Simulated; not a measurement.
# BBr3: the cost of one run

Program: an electronic-structure code. Level of theory: DFT PBE, scalar-relativistic, plane waves, PAW. These are calculated values, not measurements.

1 further run of the same task is left out (it didn't finish).

### Step 1. The structure to begin with

The structure is cubic, space group Fm-3m (No. 225). Conventional cell: a = 8.388 Å, b = 8.388 Å, c = 8.388 Å, α = 90.00°, β = 90.00°, γ = 90.00°. B (site symmetry m-3m) has 8 Br at 3.63 Å as nearest neighbours. Around Br (site symmetry -43m) lie 4 B at 3.63 Å and 4 Br at 3.63 Å. Br (site symmetry m-3m) has 8 Br at 3.63 Å as nearest neighbours.

As a file:

```cif
data_structure
_symmetry_space_group_name_H-M 'Fm-3m'
_symmetry_Int_Tables_number 225
_cell_length_a 8.3875
_cell_length_b 8.3875
_cell_length_c 8.3875
_cell_angle_alpha 90.000
_cell_angle_beta 90.000
_cell_angle_gamma 90.000
_cell_volume 590.07
loop_
_atom_site_label
_atom_site_type_symbol
_atom_site_symmetry_multiplicity
_atom_site_Wyckoff_symbol
_atom_site_fract_x
_atom_site_fract_y
_atom_site_fract_z
_atom_site_occupancy
B1 B 4 a 0.00000 0.00000 0.00000 1
Br1 Br 8 c 0.25000 0.75000 0.75000 1
Br2 Br 4 b 0.50000 0.00000 0.00000 1
```

Recipe of the guess: species swapped into a database cell of Na3Cd (Fm-3m, No. 225), with Br on the Na sites and B on the Cd sites. Lengths come from tabulated atomic sizes and are only a guess.

### Step 2. A first look at the guess

Contents of input.yaml:

```yaml
crystal:
  lattice:
    - [0.0, 4.19376507, 4.19376507]
    - [4.19376507, 0.0, 4.19376507]
    - [4.19376507, 4.19376507, 0.0]
  atoms:
    - { symbol: B, position: [0.0, 0.0, 0.0] }
    - { symbol: Br, position: [0.25, 0.25, 0.25] }
    - { symbol: Br, position: [0.75, 0.75, 0.75] }
    - { symbol: Br, position: [0.5, 0.5, 0.5] }
basis:
  ecutwfc: 420
kpoints:
  mp_grid: { grid: [4, 4, 4] }
hamiltonian:
  xc: pbe
scf:
  occupations: { method: gaussian, width: 0.1 }
  lower_state_search: "off"
output:
  forces: true
  stress: true
  eigenvalues: true
```

Command:

```console
$ dft run input.yaml --threads 1 --pin off --max-ram 2048MiB --backend cpu --events-out ev --progress --plain --runs-dir out
```

**Question.** How long does this run take on 1 thread of Arm Neoverse V2, shared host, and how much memory does it need?

About 1.4 s, with a peak of 0.39 GiB.
